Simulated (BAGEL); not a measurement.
# CH6FNSi (SMILES CN[SiH2]F), step by step

We compute a single-point energy (HF/def2-SV(P)), then the energy (NEVPT2(2,2)/def2-SV(P)), then the energy (CASPT2(2,2)/def2-SV(P)) of CH6FNSi. 

The calculation is run with BAGEL 1.2.2.

2 further runs of the same task are left out: 2 set aside as unsound or not needed.

## (1) The system as given

The species is CH6FNSi (10 atoms), meant as a singlet with charge 0. SMILES: `CN[SiH2]F`. The N2–Si3 distance was set to 3.894 Å, away from the relaxed value. At this shape a bond of the SMILES string is far longer than usual.

Bond lengths: C1–N2 1.449 Å, Si3–F4 1.606 Å, C1–H5 1.096 Å, C1–H6 1.094 Å, C1–H7 1.092 Å, N2–H8 1.007 Å, Si3–H9 1.480 Å, Si3–H10 1.481 Å. Angles: C1–N2–H8 113.9°, N2–C1–H5 112.9°, N2–C1–H6 111.2°, N2–C1–H7 109.4°, F4–Si3–H9 106.1°, F4–Si3–H10 105.1°, H5–C1–H6 108.3°, H5–C1–H7 107.5°, H6–C1–H7 107.3°, H9–Si3–H10 114.5°.

## (2) A single-point energy at HF/def2-SV(P) (density fitting with svp-jkfit) (run 1)

The input, job.json:

```json
{ "bagel" : [

{
  "title" : "molecule",
  "basis" : "def2-sv_p_.json",
  "df_basis" : "svp-jkfit",
  "angstrom" : "false",
  "geometry" : [
    { "atom" : "C", "xyz" : [    -5.37684908,     3.24617721,    -1.99814160 ] },
    { "atom" : "N", "xyz" : [    -4.73320836,     1.47814944,    -0.00996075 ] },
    { "atom" : "Si", "xyz" : [     1.93848106,    -1.39915322,     1.15443369 ] },
    { "atom" : "F", "xyz" : [     2.73046528,    -3.59860546,    -0.78121278 ] },
    { "atom" : "H", "xyz" : [    -6.24744591,     2.33230565,    -3.63955771 ] },
    { "atom" : "H", "xyz" : [    -6.66602024,     4.70712447,    -1.30858054 ] },
    { "atom" : "H", "xyz" : [    -3.66551310,     4.19746534,    -2.65236479 ] },
    { "atom" : "H", "xyz" : [    -6.24139878,     0.64666995,     0.80167662 ] },
    { "atom" : "H", "xyz" : [     1.94358332,    -2.56284657,     3.69781608 ] },
    { "atom" : "H", "xyz" : [     3.84880520,     0.61359407,     0.79292908 ] }
  ]
},

{
  "title" : "hf"
},

{
  "title" : "print",
  "file" : "orbitals.molden",
  "orbitals" : "true"
}

]}
```

The basis set def2-SV(P) is read from a file made from the Basis Set Exchange's data (not shown).

The run is started by

```sh
$ BAGEL_NUM_THREADS=1 BAGEL job.json > job.out
```

Output:

```text
* using 1 threads per process

  ===============================================================
  ===============================================================

  *** Geometry ***

  { "atom" : "C", "xyz" : [     -5.376849,      3.246177,     -1.998142 ] },
  { "atom" : "N", "xyz" : [     -4.733208,      1.478149,     -0.009961 ] },
  { "atom" : "Si", "xyz" : [      1.938481,     -1.399153,      1.154434 ] },
  { "atom" : "F", "xyz" : [      2.730465,     -3.598605,     -0.781213 ] },
  { "atom" : "H", "xyz" : [     -6.247446,      2.332306,     -3.639558 ] },
  { "atom" : "H", "xyz" : [     -6.666020,      4.707124,     -1.308581 ] },
  { "atom" : "H", "xyz" : [     -3.665513,      4.197465,     -2.652365 ] },
  { "atom" : "H", "xyz" : [     -6.241399,      0.646670,      0.801677 ] },
  { "atom" : "H", "xyz" : [      1.943583,     -2.562847,      3.697816 ] },
  { "atom" : "H", "xyz" : [      3.848805,      0.613594,      0.792929 ] },

  Number of auxiliary basis functions:      465

  Since a DF basis is specified, we compute 2- and 3-index integrals:
    o Being stored without compression. Storage requirement is 0.019 GB

  Number of basis functions:       72
  Number of electrons      :       42

    * METHOD: MOLECULE                             0.23

  *** RHF ***

  === Nuclear Repulsion ===
   138.8189466523

      * DIIS with orbital gradients will be used.

  === RHF iteration (def2-sv_p_.json) ===
      0       -483.27626745          0.02626178           0.06
      1       -482.87274671          0.03519724           0.05
      2       -483.57116020          0.01121418           0.05
      3       -483.68899538          0.00263088           0.05
      4       -483.69347208          0.00428210           0.05
      5       -483.69832319          0.00325839           0.05
      6       -483.70427156          0.00069854           0.05
      7       -483.70457317          0.00008954           0.05
      8       -483.70457967          0.00001652           0.05
      9       -483.70457991          0.00000980           0.05
     10       -483.70457998          0.00000443           0.05
     11       -483.70457999          0.00000096           0.05
     12       -483.70457999          0.00000056           0.05
     13       -483.70457999          0.00000047           0.05
     14       -483.70457999          0.00000032           0.05
     15       -483.70457999          0.00000021           0.05
     16       -483.70457999          0.00000009           0.05
     17       -483.70457999          0.00000004           0.05
     18       -483.70457999          0.00000002           0.05
     19       -483.70457999          0.00000000           0.05
    * SCF iteration converged.

    * Permanent dipole moment:
           (   -0.045923,    -0.256788,    -0.376670) a.u.

    * METHOD: HF                                   1.18

    * METHOD: PRINT                                0.01

  ===============================================================
```

Wall time 1.6 s (1 thread of Arm Neoverse V1, shared host); peak memory 0.15 GiB.

## (3) The energy at NEVPT2(2,2)/def2-SV(P) (density fitting with svp-jkfit) (run 2)

The input, input.json:

```json
{ "bagel": [

{
  "title": "molecule",
  "basis": "def2-sv_p_.json",
  "df_basis": "svp-jkfit",
  "angstrom": "false",
  "geometry": [
    { "atom": "C", "xyz": [ -5.37684908,  3.24617721, -1.99814160 ] },
    { "atom": "N", "xyz": [ -4.73320836,  1.47814944, -0.00996075 ] },
    { "atom": "Si", "xyz": [  1.93848106, -1.39915322,  1.15443369 ] },
    { "atom": "F", "xyz": [  2.73046528, -3.59860546, -0.78121278 ] },
    { "atom": "H", "xyz": [ -6.24744591,  2.33230565, -3.63955771 ] },
    { "atom": "H", "xyz": [ -6.66602024,  4.70712447, -1.30858054 ] },
    { "atom": "H", "xyz": [ -3.66551310,  4.19746534, -2.65236479 ] },
    { "atom": "H", "xyz": [ -6.24139878,  0.64666995,  0.80167662 ] },
    { "atom": "H", "xyz": [  1.94358332, -2.56284657,  3.69781608 ] },
    { "atom": "H", "xyz": [  3.84880520,  0.61359407,  0.79292908 ] }
  ]
},
{ "title": "hf" },
{ "title": "nevpt2", "nstate": 1, "nact": 2, "nclosed": 20, "active": [20, 22], "maxiter": 200, "natocc": "true", "ncore": 8 },
{ "title": "print", "file": "orbitals.molden", "orbitals": "true" }

]}
```

The basis set def2-SV(P) is read from a file made from the Basis Set Exchange's data (not shown).

The run is started by

```sh
$ BAGEL_NUM_THREADS=1 BAGEL input.json > input.out
```

Output:

```text
* using 1 threads per process

  ===============================================================
  ===============================================================

  *** Geometry ***

  { "atom" : "C", "xyz" : [     -5.376849,      3.246177,     -1.998142 ] },
  { "atom" : "N", "xyz" : [     -4.733208,      1.478149,     -0.009961 ] },
  { "atom" : "Si", "xyz" : [      1.938481,     -1.399153,      1.154434 ] },
  { "atom" : "F", "xyz" : [      2.730465,     -3.598605,     -0.781213 ] },
  { "atom" : "H", "xyz" : [     -6.247446,      2.332306,     -3.639558 ] },
  { "atom" : "H", "xyz" : [     -6.666020,      4.707124,     -1.308581 ] },
  { "atom" : "H", "xyz" : [     -3.665513,      4.197465,     -2.652365 ] },
  { "atom" : "H", "xyz" : [     -6.241399,      0.646670,      0.801677 ] },
  { "atom" : "H", "xyz" : [      1.943583,     -2.562847,      3.697816 ] },
  { "atom" : "H", "xyz" : [      3.848805,      0.613594,      0.792929 ] },

  Number of auxiliary basis functions:      465

  Since a DF basis is specified, we compute 2- and 3-index integrals:
    o Being stored without compression. Storage requirement is 0.019 GB

  Number of basis functions:       72
  Number of electrons      :       42

    * METHOD: MOLECULE                             0.20

  *** RHF ***

  === Nuclear Repulsion ===
   138.8189466523

      * DIIS with orbital gradients will be used.

  === RHF iteration (def2-sv_p_.json) ===
      0       -483.27626745          0.02626178           0.05
      1       -482.87274671          0.03519724           0.05
      2       -483.57116020          0.01121418           0.05
      3       -483.68899538          0.00263088           0.05
      4       -483.69347208          0.00428210           0.05
      5       -483.69832319          0.00325839           0.05
      6       -483.70427156          0.00069854           0.05
      7       -483.70457317          0.00008954           0.05
      8       -483.70457967          0.00001652           0.05
      9       -483.70457991          0.00000980           0.05
     10       -483.70457998          0.00000443           0.05
     11       -483.70457999          0.00000096           0.05
     12       -483.70457999          0.00000056           0.05
     13       -483.70457999          0.00000047           0.05
     14       -483.70457999          0.00000032           0.05
     15       -483.70457999          0.00000021           0.05
     16       -483.70457999          0.00000009           0.05
     17       -483.70457999          0.00000004           0.05
     18       -483.70457999          0.00000002           0.05
     19       -483.70457999          0.00000000           0.05
    * SCF iteration converged.

    * Permanent dipole moment:
           (   -0.045923,    -0.256788,    -0.376670) a.u.

    * METHOD: HF                                   1.16

    * freezing 8 orbitals
  ---------------------------
      CASSCF calculation
  ---------------------------

    ==== Active orbitals : =====
         Orbital 20
         Orbital 22
    ============================

    * nstate   :      1
    * nclosed  :     20
    * nact     :      2
    * nvirt    :     50
  === CASSCF iteration (def2-sv_p_.json) ===

    * Using the second-order algorithm

      0  0      -483.70534597     3.76e-04      0.02

      1  0      -483.71600081     4.39e-03      0.27

      2  0      -483.79307660     8.64e-03      0.27

      3  0      -483.84978585     5.20e-03      0.32

      4  0      -483.86120397     1.38e-03      0.28

      5  0      -483.86193354     2.95e-04      0.30

      6  0      -483.86197063     6.83e-05      0.29

      7  0      -483.86197256     1.57e-05      0.30

      8  0      -483.86197266     3.58e-06      0.28

      9  0      -483.86197267     8.20e-07      0.30

     10  0      -483.86197267     1.88e-07      0.29

     11  0      -483.86197267     4.29e-08      0.27

     12  0      -483.86197267     9.83e-09      0.25

    * Second-order optimization converged. *

     guess   0:   closed 1.                   open ..

  === FCI iteration ===

      0  0      -483.67967724     9.70e-02      0.00
      1  0      -483.86010419     1.33e-02      0.00
      2  0 *    -483.86197267     6.13e-16      0.00

     * ci vector, state   0, <S^2> = 0.0000
       2.     0.7271013313
       .2    -0.6865301552

  === DF-NEVPT2 calculation ===

    * 3-index integral transformation done
    * assembly done

      NEVPT2 correlation energy:   -0.5131859907      0.13

          (+0)     -0.4373251951
          (+0)'    -0.0110744639
          (+1)     -0.0175210724
          (+1)'    -0.0000000000
          (+2)     -0.0000112576
          (-1)     -0.0471872303
          (-1)'     0.0000000000
          (-2)     -0.0000667714

      NEVPT2 total energy:       -484.3751586611

    * METHOD: NEVPT2                               3.78

    * METHOD: PRINT                                0.01

  ===============================================================
```

Run time: 5.4 s. Hardware: 1 thread of Arm Neoverse V1, shared host; peak memory 0.15 GiB.

## (4) The energy at CASPT2(2,2)/def2-SV(P) (density fitting with svp-jkfit) (run 3)

The input, input.json:

```json
{ "bagel" : [

{
  "title" : "molecule",
  "basis" : "def2-sv_p_.json",
  "df_basis" : "svp-jkfit",
  "angstrom" : false,
  "geometry" : [
    { "atom" : "C", "xyz" : [    -5.37684908,     3.24617721,    -1.99814160 ] },
    { "atom" : "N", "xyz" : [    -4.73320836,     1.47814944,    -0.00996075 ] },
    { "atom" : "Si", "xyz" : [     1.93848106,    -1.39915322,     1.15443369 ] },
    { "atom" : "F", "xyz" : [     2.73046528,    -3.59860546,    -0.78121278 ] },
    { "atom" : "H", "xyz" : [    -6.24744591,     2.33230565,    -3.63955771 ] },
    { "atom" : "H", "xyz" : [    -6.66602024,     4.70712447,    -1.30858054 ] },
    { "atom" : "H", "xyz" : [    -3.66551310,     4.19746534,    -2.65236479 ] },
    { "atom" : "H", "xyz" : [    -6.24139878,     0.64666995,     0.80167662 ] },
    { "atom" : "H", "xyz" : [     1.94358332,    -2.56284657,     3.69781608 ] },
    { "atom" : "H", "xyz" : [     3.84880520,     0.61359407,     0.79292908 ] }
  ]
},

{
  "title" : "hf"
},

{
  "title" : "casscf",
  "nstate" : 1,
  "nact" : 2,
  "nclosed" : 20,
  "active" : [20, 22],
  "maxiter" : 200,
  "natocc" : true
},

{
  "title" : "print",
  "file" : "orbitals.molden",
  "orbitals" : true
},

{
  "title" : "smith",
  "method" : "caspt2",
  "ms" : true,
  "xms" : true,
  "sssr" : true,
  "shift" : 0.2,
  "shift_imag" : true,
  "ncore" : 8
}

]}
```

The basis set def2-SV(P) is read from a file made from the Basis Set Exchange's data (not shown).

The run is started by

```sh
$ BAGEL_NUM_THREADS=1 BAGEL input.json > input.out
```

Output:

```text
* using 1 threads per process

  ===============================================================
  ===============================================================

  *** Geometry ***

  { "atom" : "C", "xyz" : [     -5.376849,      3.246177,     -1.998142 ] },
  { "atom" : "N", "xyz" : [     -4.733208,      1.478149,     -0.009961 ] },
  { "atom" : "Si", "xyz" : [      1.938481,     -1.399153,      1.154434 ] },
  { "atom" : "F", "xyz" : [      2.730465,     -3.598605,     -0.781213 ] },
  { "atom" : "H", "xyz" : [     -6.247446,      2.332306,     -3.639558 ] },
  { "atom" : "H", "xyz" : [     -6.666020,      4.707124,     -1.308581 ] },
  { "atom" : "H", "xyz" : [     -3.665513,      4.197465,     -2.652365 ] },
  { "atom" : "H", "xyz" : [     -6.241399,      0.646670,      0.801677 ] },
  { "atom" : "H", "xyz" : [      1.943583,     -2.562847,      3.697816 ] },
  { "atom" : "H", "xyz" : [      3.848805,      0.613594,      0.792929 ] },

  Number of auxiliary basis functions:      465

  Since a DF basis is specified, we compute 2- and 3-index integrals:
    o Being stored without compression. Storage requirement is 0.019 GB

  Number of basis functions:       72
  Number of electrons      :       42

    * METHOD: MOLECULE                             0.20

  *** RHF ***

  === Nuclear Repulsion ===
   138.8189466523

      * DIIS with orbital gradients will be used.

  === RHF iteration (def2-sv_p_.json) ===
      0       -483.27626745          0.02626178           0.05
      1       -482.87274671          0.03519724           0.05
      2       -483.57116020          0.01121418           0.05
      3       -483.68899538          0.00263088           0.05
      4       -483.69347208          0.00428210           0.05
      5       -483.69832319          0.00325839           0.05
      6       -483.70427156          0.00069854           0.05
      7       -483.70457317          0.00008954           0.05
      8       -483.70457967          0.00001652           0.05
      9       -483.70457991          0.00000980           0.05
     10       -483.70457998          0.00000443           0.05
     11       -483.70457999          0.00000096           0.05
     12       -483.70457999          0.00000056           0.05
     13       -483.70457999          0.00000047           0.05
     14       -483.70457999          0.00000032           0.05
     15       -483.70457999          0.00000021           0.05
     16       -483.70457999          0.00000009           0.05
     17       -483.70457999          0.00000004           0.05
     18       -483.70457999          0.00000002           0.05
     19       -483.70457999          0.00000000           0.05
    * SCF iteration converged.

    * Permanent dipole moment:
           (   -0.045923,    -0.256788,    -0.376670) a.u.

    * METHOD: HF                                   1.17

  ---------------------------
      CASSCF calculation
  ---------------------------

    ==== Active orbitals : =====
         Orbital 20
         Orbital 22
    ============================

    * nstate   :      1
    * nclosed  :     20
    * nact     :      2
    * nvirt    :     50
  === CASSCF iteration (def2-sv_p_.json) ===

    * Using the second-order algorithm

      0  0      -483.70534597     3.76e-04      0.02

      1  0      -483.71600081     4.39e-03      0.28

      2  0      -483.79307660     8.64e-03      0.28

      3  0      -483.84978585     5.20e-03      0.32

      4  0      -483.86120397     1.38e-03      0.29

      5  0      -483.86193354     2.95e-04      0.31

      6  0      -483.86197063     6.83e-05      0.30

      7  0      -483.86197256     1.57e-05      0.31

      8  0      -483.86197266     3.58e-06      0.30

      9  0      -483.86197267     8.20e-07      0.30

     10  0      -483.86197267     1.88e-07      0.29

     11  0      -483.86197267     4.29e-08      0.26

     12  0      -483.86197267     9.83e-09      0.25

    * Second-order optimization converged. *

     guess   0:   closed 1.                   open ..

  === FCI iteration ===

      0  0      -483.67967724     9.70e-02      0.00
      1  0      -483.86010419     1.33e-02      0.00
      2  0 *    -483.86197267     6.13e-16      0.00

     * ci vector, state   0, <S^2> = 0.0000
       2.     0.7271013313
       .2    -0.6865301552

    * METHOD: CASSCF                               3.63

    * METHOD: PRINT                                0.01

  === SMITH program ===

    * freezing 8 orbitals

    * Approximate memory requirement for SMITH calulation per MPI process:
      o Storage requirement for T-amplitude, lambda, and residual is 0.01 GB
      o Storage requirement for MO integrals is 0.00 GB
    * Calculating and saving rdm4f

    * Zeroth order energy : state  0       -0.2761935924

    * CASPT2 iteration is performed using orthogonal basis

      -------------------------------------------  CASPT2 iteration  ---------------------------------------------------
       #      aibj      arbs      arbi      airj      risj      airs      arst      rist         Etot      error   time
      ------------------------------------------------------------------------------------------------------------------

       0  -0.43583  -0.00009  -0.05176  -0.01946  -0.00002  -0.01087  -0.00000  -0.00000   -0.5180349  0.0005047   0.07
       1  -0.43585  -0.00009  -0.05180  -0.01947  -0.00002  -0.01093  -0.00000  -0.00000   -0.5181572  0.0000518   0.06
       2  -0.43585  -0.00009  -0.05180  -0.01947  -0.00002  -0.01093  -0.00000  -0.00000   -0.5181586  0.0000061   0.06
       3  -0.43585  -0.00009  -0.05180  -0.01947  -0.00002  -0.01093  -0.00000  -0.00000   -0.5181586  0.0000007   0.06

      ------------------------------------------------------------------------------------------------------------------

    * CASPT2 energy : state  0     -484.3823981633
        w/o shift correction       -484.3801312937
        reference weight              0.8661808675

    * METHOD: SMITH                                0.42

  ===============================================================
```

Run time: 5.7 s. Hardware: 1 thread of Arm Neoverse V1, shared host; peak memory 0.15 GiB.

## (5) Summary of results

```
                                   quantity          value
         run 1, HF/def2-SV(P): total energy  -483.70458 Eh
        run 1, HF/def2-SV(P): dipole moment         1.16 D
          run 1, HF/def2-SV(P): HOMO energy       -6.36 eV
          run 1, HF/def2-SV(P): LUMO energy       -1.55 eV
        run 1, HF/def2-SV(P): HOMO–LUMO gap        4.81 eV
run 2, NEVPT2(2,2)/def2-SV(P): total energy  -484.37516 Eh
run 3, CASPT2(2,2)/def2-SV(P): total energy  -484.38240 Eh
```

In words: One bond (run 1, HF/def2-SV(P)) is far stretched, which a spin-restricted single reference describes badly; a broken-symmetry solution may lie lower.
